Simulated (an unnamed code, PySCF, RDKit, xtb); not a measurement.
# C3H9OPSi2: which of the isomers drawn lies lowest?

Which of a sample of isomers of C3H9OPSi2 is the most stable in the gas at 298.15 K, and what are its properties? The sample is small against all isomers, and the most stable one of this formula need not be in it.

The funnel: GFN2-xTB relaxations, single points with a density functional, relaxations at B3LYP-D3(BJ)/def2-SVP, harmonic vibrations (at GFN2-xTB), and a last energy at a higher level. All values are calculated.

1 further run of the same task is left out (set aside as unsound or not needed).

## (1) Candidates

Isomers were taken from a list of plausible structures; this is a sample, not all of them. That gives 10 candidates.

| label | SMILES | spin |
| --- | --- | --- |
| c025 | CC#C[Si@H](P)O[SiH3] | singlet |
| c183 | C#C[Si@](C)(P)O[SiH3] | singlet |
| c427 | O=C[C@@H]1C[SiH2][P@@H][SiH2]1 | singlet |
| c555 | [SiH3]C[Si@]1(P)C=CO1 | singlet |
| c570 | C=C1C[Si@]([SiH3])(P)O1 | singlet |
| c612 | C#C[Si@@H](OC)[P@@H][SiH3] | singlet |
| c823 | C#C[SiH2][P@H][SiH2]OC | singlet |
| c855 | CO[SiH2]C#C[SiH2]P | singlet |
| c896 | O=C[SiH2]/C=C/[SiH2]P | singlet |
| c950 | CC#C[SiH2]O[SiH2]P | singlet |

Candidates are built by distance geometry, with a force field where one applies, in up to four conformers (letters a to d).

## (2) Search with GFN2-xTB

All 34 starts are relaxed the same way. One of them, c823c (taken from a list of plausible isomers, embedded by distance geometry and MMFF94), in full:

The input, start.xyz:

```xyz
16
c823c
C      0.596097     3.503098     1.919423
C      1.267438     2.494800     1.922195
C     -1.881586    -1.988553    -0.891549
O     -1.119223    -1.805729     0.276127
P      1.023847    -0.774465     2.285694
Si     2.344219     1.009970     1.920066
Si     0.076599    -0.668820     0.340317
H     -0.014805     4.382258     1.891689
H      3.103999     0.816977     0.704216
H      3.293544     1.056567     3.113500
H      0.035663    -0.155424     3.051288
H      1.035563    -0.988760    -0.736526
H     -0.549316     0.664738     0.059132
H     -2.652254    -2.784372    -0.728024
H     -2.445630    -1.072475    -1.170177
H     -1.220915    -2.304979    -1.722080
```

Run with:

```sh
$ xtb start.xyz --gfn 2 --opt
```

Output (excerpt; [...] marks lines left out):

```text
* xtb version 6.7.1
[...]
          :  # basis functions                  55          :
[...]
          :  # electrons                        40          :
[...]
          :  Hamiltonian                  GFN2-xTB          :
[...]
          :  net charge                          0          :
          :  unpaired electrons                  0          :
[...]
   *** convergence criteria satisfied after 14 iterations ***
[...]
   *** GEOMETRY OPTIMIZATION CONVERGED AFTER 16 ITERATIONS ***
[...]
   *** convergence criteria satisfied after 3 iterations ***
[...]
         ::                     SUMMARY                     ::
         :::::::::::::::::::::::::::::::::::::::::::::::::::::
         :: total energy             -21.025902210489 Eh    ::
         :: gradient norm              0.000613168707 Eh/a0 ::
         :: HOMO-LUMO gap              3.855353676996 eV    ::
         ::.................................................::
         :: SCC energy               -21.309306275261 Eh    ::
         :: -> isotropic ES            0.049263492219 Eh    ::
         :: -> anisotropic ES         -0.002439682065 Eh    ::
         :: -> anisotropic XC          0.006649521868 Eh    ::
         :: -> dispersion             -0.012924409934 Eh    ::
         :: repulsion energy           0.283404064772 Eh    ::
         :: add. restraining           0.000000000000 Eh    ::
         :: total charge              -0.000000000000 e     ::
         :::::::::::::::::::::::::::::::::::::::::::::::::::::
[...]
        20        2.0000           -0.3661848              -9.9644 (HOMO)
        21                         -0.2245032              -6.1090 (LUMO)
[...]
          | TOTAL ENERGY              -21.025902210489 Eh   |
          | GRADIENT NORM               0.000613168707 Eh/α |
          | HOMO-LUMO GAP               3.855353676996 eV   |
           -------------------------------------------------
[...]
```

## (3) Distinct minima at GFN2-xTB

34 of the 34 relaxations converged; 3 ended on a minimum already found. 31 distinct structures remain, the lowest 22 here:

| label | start | SMILES after | spin | energy (kcal/mol) |
| --- | --- | --- | --- | --- |
| c950d | drawn | CC#C[SiH2]O[SiH2]P | singlet | 0.0 |
| c950a | drawn | CC#C[SiH2]O[SiH2]P | singlet | 1.0 |
| c950c | drawn | CC#C[SiH2]O[SiH2]P | singlet | 1.0 |
| c025d | drawn | CC#C[Si@H](P)O[SiH3] | singlet | 1.4 |
| c025b | drawn | CC#C[Si@H](P)O[SiH3] | singlet | 1.4 |
| c025c | drawn | CC#C[Si@H](P)O[SiH3] | singlet | 1.4 |
| c025a | drawn | CC#C[Si@H](P)O[SiH3] | singlet | 1.5 |
| c183a | drawn | C#C[Si@](C)(P)O[SiH3] | singlet | 16.5 |
| c183c | drawn | C#C[Si@](C)(P)O[SiH3] | singlet | 17.1 |
| c183b | drawn | C#C[Si@](C)(P)O[SiH3] | singlet | 17.9 |
| c570a | drawn | C=C1C[Si@]([SiH3])(P)O1 | singlet | 39.6 |
| c427b | drawn | O=C[C@@H]1C[SiH2][P@@H][SiH2]1 | singlet | 41.5 |
| c427a | drawn | O=C[C@@H]1C[SiH2][P@@H][SiH2]1 | singlet | 41.6 |
| c427d | drawn | O=C[C@@H]1C[SiH2][P@@H][SiH2]1 | singlet | 41.8 |
| c823c | drawn | C#C[SiH2][P@H][SiH2]OC | singlet | 46.2 |
| c855a | drawn | CO[SiH2]C#C[SiH2]P | singlet | 46.2 |
| c855b | drawn | CO[SiH2]C#C[SiH2]P | singlet | 46.3 |
| c823b | drawn | C#C[SiH2][P@H][SiH2]OC | singlet | 46.4 |
| c823d | drawn | C#C[SiH2][P@H][SiH2]OC | singlet | 46.4 |
| c823a | drawn | C#C[SiH2][P@H][SiH2]OC | singlet | 46.6 |
| c612c | drawn | C#C[Si@@H](OC)[P@@H][SiH3] | singlet | 46.8 |
| c612a | drawn | C#C[Si@@H](OC)[P@@H][SiH3] | singlet | 47.7 |

## (4) Screening with a density functional

A choice of the minima (the low ones first, few conformers of a pattern, up to a cap) and the lowest that fell apart get a single point at r2SCAN-D4/def2-SVP on the tight-binding geometry, and one at HF/STO-3G for comparison. The lowest singlets are also tried as triplets at the same geometry (label ending in t). Within 30 kcal/mol but not screened, among others: c950c, c025c, c025a, c183b. The first, c950d:

The input, input.yaml:

```yaml
crystal:
  periodic: [false, false, false]
  atoms:
    - {symbol: C, position_ang: [1.523714, 2.062385, -0.305874]}
    - {symbol: C, position_ang: [0.529241, 1.285679, 0.395728]}
    - {symbol: C, position_ang: [-0.303776, 0.641424, 0.984170]}
    - {symbol: O, position_ang: [-1.242871, -2.007055, 1.149570]}
    - {symbol: P, position_ang: [1.006727, -1.884274, -1.089010]}
    - {symbol: Si, position_ang: [-1.493875, -0.518752, 1.781572]}
    - {symbol: Si, position_ang: [-0.394187, -3.028630, 0.234545]}
    - {symbol: H, position_ang: [2.256194, 2.457784, 0.397606]}
    - {symbol: H, position_ang: [2.032846, 1.421743, -1.026969]}
    - {symbol: H, position_ang: [1.052470, 2.891425, -0.833801]}
    - {symbol: H, position_ang: [-2.876490, -0.202186, 1.423131]}
    - {symbol: H, position_ang: [-1.235302, -0.657867, 3.214016]}
    - {symbol: H, position_ang: [-1.416119, -3.800101, -0.475291]}
    - {symbol: H, position_ang: [0.414164, -3.857036, 1.130159]}
    - {symbol: H, position_ang: [0.021716, -1.380423, -1.922581]}
    - {symbol: H, position_ang: [1.253258, -2.955162, -1.930605]}
basis:
  gaussian:
    orbitals: def2-SVP
hamiltonian:
  xc: r2scan
  dispersion: d4
scf:
  lower_state_search: off
```

Run with:

```sh
$ dft run input.yaml --threads 4 --pin off --max-ram 7830MiB --events-out events.jsonl --progress --plain --runs-dir runs
```

Output (excerpt; [...] marks lines left out):

```text
Warning: RAYON_NUM_THREADS=4 ignored (pool sized by the plan → 4); use --threads N
Functional definition: r2SCAN
  name "r2SCAN"
[...]
1738 factors; their error is unknown
[...]
mean field -30332.35523403 eV, -1114.6934948419 hartree, gradient 9.2e-6 eV, S^2 0.000000; 0 other end points of the search recorded, 0 dependent functions left out
reference -30332.35524754 eV, -1114.6934953384 hartree; 39, 39 occupied and 116, 116 virtual orbitals, 1738 factors
Total energy: -30332.47954220 eV, -1114.6980630827 hartree
Checks for a lower state left out: stability, starts, cluster_reference, orbital_swaps, neighbouring_geometries, increment
```

Run time: 2.2 s. Hardware: 4 threads of Arm Neoverse V1, shared host; peak memory 0.21 GiB.

Relative energies in kcal/mol, each column from its lowest structure that stays in one piece:

| label | SMILES | spin | GFN2-xTB | HF/STO-3G | r2SCAN-D4/def2-SVP |
| --- | --- | --- | --- | --- | --- |
| c183a | C#C[Si@](C)(P)O[SiH3] | singlet | 16.5 | 0.0 | 0.0 |
| c183c | C#C[Si@](C)(P)O[SiH3] | singlet | 17.1 | 0.3 | 0.4 |
| c950d | CC#C[SiH2]O[SiH2]P | singlet | 0.0 | 6.8 | 2.3 |
| c025b | CC#C[Si@H](P)O[SiH3] | singlet | 1.4 | 5.0 | 2.7 |
| c025d | CC#C[Si@H](P)O[SiH3] | singlet | 1.4 | 5.7 | 3.1 |
| c950a | CC#C[SiH2]O[SiH2]P | singlet | 1.0 | 5.1 | 3.4 |
| c183at | C#C[Si@](C)(P)O[SiH3] | triplet | – | – | 113.5 |
| c950dt | CC#C[SiH2]O[SiH2]P | triplet | – | – | 114.4 |

Measured from c183a, GFN2-xTB misplaces c950a by 19 kcal/mol against r2SCAN-D4/def2-SVP, so minima dropped on its energies alone could hide the lowest isomer.

(Continued in part 2 of 4.)
